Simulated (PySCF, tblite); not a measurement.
# C₄H₆BrNSi: geometry, infrared bands and NMR shifts

What infrared bands and NMR shifts should C₄H₆BrNSi (`CC#C/C=N\[SiH2]Br`) show?

Programs: tblite 0.8.0 and PySCF 2.14.0, with density-fitted response routines of our own. Each step states its level of theory. These are calculated values for one molecule in the gas phase, unless marked as measured. Atoms are numbered from 0 throughout.

## (1) The molecule as given

13 atoms, charge 0, multiplicity 1; geometry from: force field or distance geometry start.

Bonds of the start (Å): C0–C1 1.49, C1–C2 1.21, C2–C3 1.44, C3–N4 1.28, N4–Si5 1.81, Si5–Br6 2.25, C0–H7 1.11, C0–H8 1.11, C0–H9 1.10, C3–H10 1.09, Si5–H11 1.49, Si5–H12 1.46.

## (2) Geometry optimisation with GFN2-xTB

What the job is given:

```
{"job": {"kind": "relax", "xc": "GFN2-xTB", "basis": "xTB"}, "charge": 0, "multiplicity": 1}
C      2.570600     0.423900    -0.452900
C      1.312700     0.108700     0.276600
C      0.320900    -0.171600     0.908900
C     -0.874100    -0.489200     1.642600
N     -2.025500    -0.570100     1.079400
Si    -2.188800    -0.258300    -0.699800
Br    -2.752300     1.902000    -0.983200
H      3.289800    -0.424500    -0.399000
H      3.047700     1.333800    -0.032300
H      2.259900     0.525400    -1.501800
H     -0.794000    -0.687700     2.714000
H     -3.250600    -1.178700    -1.188700
H     -0.920700    -0.513100    -1.381500
```

Command:

```console
> OMP_NUM_THREADS=1 python probes_run.py task.json out
```

One launch serves the whole session: the jobs run in the order shown.

**Question.** This job is followed by: GFN2-xTB harmonic vibrations, gas phase; GIAO PBE0/pcSseg-1 NMR shielding, non-relativistic, gas phase. Predict these results of the whole session: strongest single infrared mode (GFN2-xTB); zero-point energy (GFN2-xTB); 13C shifts against TMS (PBE0/pcSseg-1); 1H shifts against TMS (PBE0/pcSseg-1, means over atoms taken as alike); 15N shifts against NH3 (PBE0/pcSseg-1); 29Si shifts against TMS (PBE0/pcSseg-1); 79Br shifts against HBr (PBE0/pcSseg-1).

As calculated:

| quantity | value |
| --- | --- |
| strongest single infrared mode (GFN2-xTB) | 1706 cm⁻¹, 423 km/mol |
| zero-point energy (GFN2-xTB) | 53.0 kcal/mol |
| 13C shifts against TMS (PBE0/pcSseg-1) | 161.3, 103.8, 83.6, 5.3 ppm |
| 1H shifts against TMS (PBE0/pcSseg-1, means over atoms taken as alike) | 8.29, 5.96, 2.27 ppm |
| 15N shifts against NH3 (PBE0/pcSseg-1) | 403.8 ppm |
| 29Si shifts against TMS (PBE0/pcSseg-1) | -29.2 ppm |
| 79Br shifts against HBr (PBE0/pcSseg-1) | -52 ppm |

What this shows: Relaxing lowered the energy by 0.431 eV in 99 steps; the close pair that moved most is N4–Si5, from 1.814 to 1.704 Å. The lowest mode is slightly imaginary (9i cm⁻¹), a soft motion within the noise of the Hessian, so the minimum is not strictly shown. The strongest single mode, at 1706 cm⁻¹, moves mainly C3 and N4. GFN2-xTB is a fitted tight-binding method: band positions and strengths are rough. Its intensities can rank the bands wrongly. At PBE0/pcSseg-1: The widest tensor belongs to N4: span 750 ppm, with a paramagnetic part of -466 ppm. Spin-orbit coupling is left out, which matters for shieldings and couplings at and beside the heavy atoms.

Wall times with 13 atoms in the input: PBE0/pcSseg-1 NMR shielding in PySCF, 48 s, on one thread of Arm Neoverse N1. Time covers all that its run computed. The hosts were shared with other jobs.
